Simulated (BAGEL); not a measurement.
**AlClOF (SMILES [O][Al]([F])[Cl]): ROHF/6-311+G(d,p) (density fitting with qzvpp-jkfit)**

Aim: the vertical doublet–quartet gap of AlClOF at ROHF/6-311+G** (density fitting with qzvpp-jkfit), from 2 runs. 

The results are computed with BAGEL 1.2.2.

1 further run of the same task is left out (it didn't finish).

**1. The molecule**

AlClOF: 4 atoms, total charge 0, spin state doublet. As SMILES, `[O][Al]([F])[Cl]`. The coordinates come from a PBE0-D4/def2-TZVP relaxation.

Bond lengths: O1–Al2 1.724 Å, Al2–F3 1.632 Å, Al2–Cl4 2.063 Å. Angles: O1–Al2–F3 118.6°, O1–Al2–Cl4 118.4°, F3–Al2–Cl4 122.9°.

**2. The energy at ROHF/6-311+G(d,p) (density fitting with qzvpp-jkfit)**

input.json

```json
{ "bagel" : [

{
  "title" : "molecule",
  "basis" : "6-311+gss.json",
  "df_basis" : "qzvpp-jkfit",
  "angstrom" : "true",
  "geometry" : [
    { "atom" : "O", "xyz" : [       0.993300,       0.591700,       1.294800 ] },
    { "atom" : "Al", "xyz" : [       0.061900,      -0.095200,       0.016700 ] },
    { "atom" : "F", "xyz" : [       0.278100,      -1.671200,      -0.348900 ] },
    { "atom" : "Cl", "xyz" : [      -1.277700,       1.114400,      -0.982900 ] }
  ]
},

{
  "title" : "rohf",
  "nopen" : 1
},

{
  "title" : "print",
  "file" : "orbitals.molden",
  "orbitals" : "true"
}

]}
```

The basis set 6-311+G** is read from a file made from the Basis Set Exchange's data (not shown).

On the command line:

```console
BAGEL_NUM_THREADS=1 BAGEL input.json > input.out
```

The program printed:

```text
* using 1 threads per process

  ===============================================================
  ===============================================================

  *** Geometry ***

  { "atom" : "O", "xyz" : [      1.877065,      1.118151,      2.446817 ] },
  { "atom" : "Al", "xyz" : [      0.116974,     -0.179902,      0.031558 ] },
  { "atom" : "F", "xyz" : [      0.525533,     -3.158110,     -0.659325 ] },
  { "atom" : "Cl", "xyz" : [     -2.414503,      2.105911,     -1.857412 ] },

  Number of auxiliary basis functions:      410

  Since a DF basis is specified, we compute 2- and 3-index integrals:
    o Being stored without compression. Storage requirement is 0.035 GB

  Number of basis functions:      104
  Number of electrons      :       47

    * METHOD: MOLECULE                             0.14

  *** Open-shell HF ***

  === Nuclear Repulsion ===
   186.7056535668

      * DIIS with orbital gradients will be used.

  === ROHF iteration (6-311+gss.json) ===
      0       -875.14150876          0.08058392           0.12
      1       -874.40993901          0.12906006           0.12
      2       -874.14351211          0.12452251           0.12
      3       -875.85327109          0.02263294           0.13
      4       -875.91655939          0.00827761           0.13
      5       -875.92465039          0.00298178           0.12
      6       -875.92626596          0.00049539           0.12
      7       -875.92636017          0.00018937           0.12
      8       -875.92637557          0.00009412           0.13
      9       -875.92638373          0.00007767           0.13
     10       -875.92639391          0.00006101           0.13
     11       -875.92640563          0.00003060           0.12
     12       -875.92640891          0.00001270           0.12
     13       -875.92640945          0.00000590           0.12
     14       -875.92640955          0.00000286           0.13
     15       -875.92640957          0.00000080           0.13
     16       -875.92640957          0.00000035           0.12
     17       -875.92640958          0.00000022           0.12
     18       -875.92640957          0.00000014           0.12
     19       -875.92640958          0.00000011           0.12
     20       -875.92640957          0.00000005           0.13
     21       -875.92640958          0.00000002           0.13
     22       -875.92640958          0.00000001           0.13
     23       -875.92640958          0.00000001           0.12
    * SCF iteration converged.

    * S^2 (ROHF) is 0.7500

    * Permanent dipole moment:
           (    0.139169,    -0.035863,     0.138138) a.u.

    * METHOD: ROHF                                 3.12

    * METHOD: PRINT                                0.02

  ===============================================================
```

It took 3.6 s on 1 thread of Arm Neoverse V2, shared host; peak memory 0.12 GiB.

**3. The quartet, same level**

input.json

```json
{ "bagel" : [

{
  "title" : "molecule",
  "basis" : "6-311+gss.json",
  "df_basis" : "qzvpp-jkfit",
  "angstrom" : true,
  "geometry" : [
    { "atom" : "O", "xyz" : [    0.993300,    0.591700,    1.294800 ] },
    { "atom" : "Al", "xyz" : [    0.061900,   -0.095200,    0.016700 ] },
    { "atom" : "F", "xyz" : [    0.278100,   -1.671200,   -0.348900 ] },
    { "atom" : "Cl", "xyz" : [   -1.277700,    1.114400,   -0.982900 ] }
  ]
},
{
  "title" : "rohf",
  "nopen" : 3
},
{
  "title" : "print",
  "file" : "orbitals.molden",
  "orbitals" : true
}

]}
```

The basis set 6-311+G** is read from a file made from the Basis Set Exchange's data (not shown).

On the command line:

```console
BAGEL_NUM_THREADS=1 BAGEL input.json > input.out
```

The program printed:

```text
* using 1 threads per process

  ===============================================================
  ===============================================================

  *** Geometry ***

  { "atom" : "O", "xyz" : [      1.877065,      1.118151,      2.446817 ] },
  { "atom" : "Al", "xyz" : [      0.116974,     -0.179902,      0.031558 ] },
  { "atom" : "F", "xyz" : [      0.525533,     -3.158110,     -0.659325 ] },
  { "atom" : "Cl", "xyz" : [     -2.414503,      2.105911,     -1.857412 ] },

  Number of auxiliary basis functions:      410

  Since a DF basis is specified, we compute 2- and 3-index integrals:
    o Being stored without compression. Storage requirement is 0.035 GB

  Number of basis functions:      104
  Number of electrons      :       47

    * METHOD: MOLECULE                             0.15

  *** Open-shell HF ***

  === Nuclear Repulsion ===
   186.7056535668

      * DIIS with orbital gradients will be used.

  === ROHF iteration (6-311+gss.json) ===
      0       -874.54976099          0.08548322           0.12
      1       -869.48006397          0.15123229           0.12
      2       -858.32742163          0.20866016           0.12
      3       -875.39931005          0.03820619           0.11
      4       -875.66894886          0.01335146           0.12
      5       -875.69173957          0.00548988           0.12
      6       -875.69963766          0.00211603           0.12
      7       -875.70108563          0.00067619           0.11
      8       -875.70147911          0.00032085           0.12
      9       -875.70160651          0.00019995           0.12
     10       -875.70166290          0.00014385           0.12
     11       -875.70168901          0.00012302           0.12
     12       -875.70172116          0.00009894           0.11
     13       -875.70174701          0.00007260           0.11
     14       -875.70176526          0.00004254           0.11
     15       -875.70176989          0.00001781           0.12
     16       -875.70176940          0.00000940           0.11
     17       -875.70176912          0.00000452           0.12
     18       -875.70176926          0.00000256           0.11
     19       -875.70176927          0.00000175           0.12
     20       -875.70176930          0.00000110           0.12
     21       -875.70176932          0.00000077           0.11
     22       -875.70176933          0.00000058           0.11
     23       -875.70176933          0.00000036           0.11
     24       -875.70176932          0.00000020           0.11
     25       -875.70176932          0.00000010           0.11
     26       -875.70176932          0.00000007           0.11
     27       -875.70176931          0.00000005           0.12
     28       -875.70176932          0.00000005           0.12
     29       -875.70176932          0.00000005           0.13
     30       -875.70176932          0.00000005           0.12
     31       -875.70176932          0.00000004           0.12
     32       -875.70176932          0.00000004           0.12
     33       -875.70176932          0.00000004           0.14
     34       -875.70176932          0.00000004           0.13
     35       -875.70176932          0.00000004           0.12
     36       -875.70176932          0.00000004           0.13
     37       -875.70176932          0.00000003           0.13
     38       -875.70176932          0.00000003           0.13
     39       -875.70176932          0.00000003           0.14
     40       -875.70176932          0.00000003           0.13
     41       -875.70176932          0.00000003           0.13
     42       -875.70176932          0.00000001           0.14
     43       -875.70176932          0.00000001           0.13
     44       -875.70176932          0.00000001           0.14
     45       -875.70176932          0.00000001           0.14
     46       -875.70176932          0.00000001           0.13
     47       -875.70176932          0.00000001           0.13
     48       -875.70176932          0.00000001           0.13
    * SCF iteration converged.

    * S^2 (ROHF) is 3.7500

    * Permanent dipole moment:
           (   -0.782188,    -0.732780,    -1.135169) a.u.

    * METHOD: ROHF                                 6.10

    * METHOD: PRINT                                0.02

  ===============================================================
```

It took 6.6 s on 1 thread of Arm Neoverse V2, shared host; peak memory 0.12 GiB.

**4. What came out**

Level: ROHF/6-311+G** (density fitting with qzvpp-jkfit).

| quantity | value |
| --- | --- |
| doublet: total energy | -875.92641 Eh |
| doublet: dipole moment | 0.51 D |
| doublet: ⟨S²⟩ | 0.750 |
| quartet: total energy | -875.70177 Eh |
| quartet: dipole moment | 3.97 D |
| quartet: ⟨S²⟩ | 3.750 |
| vertical energy of the quartet above the doublet | 6.113 eV |

In words: At this shape the quartet lies 6.11 eV (141 kcal/mol) above the doublet.
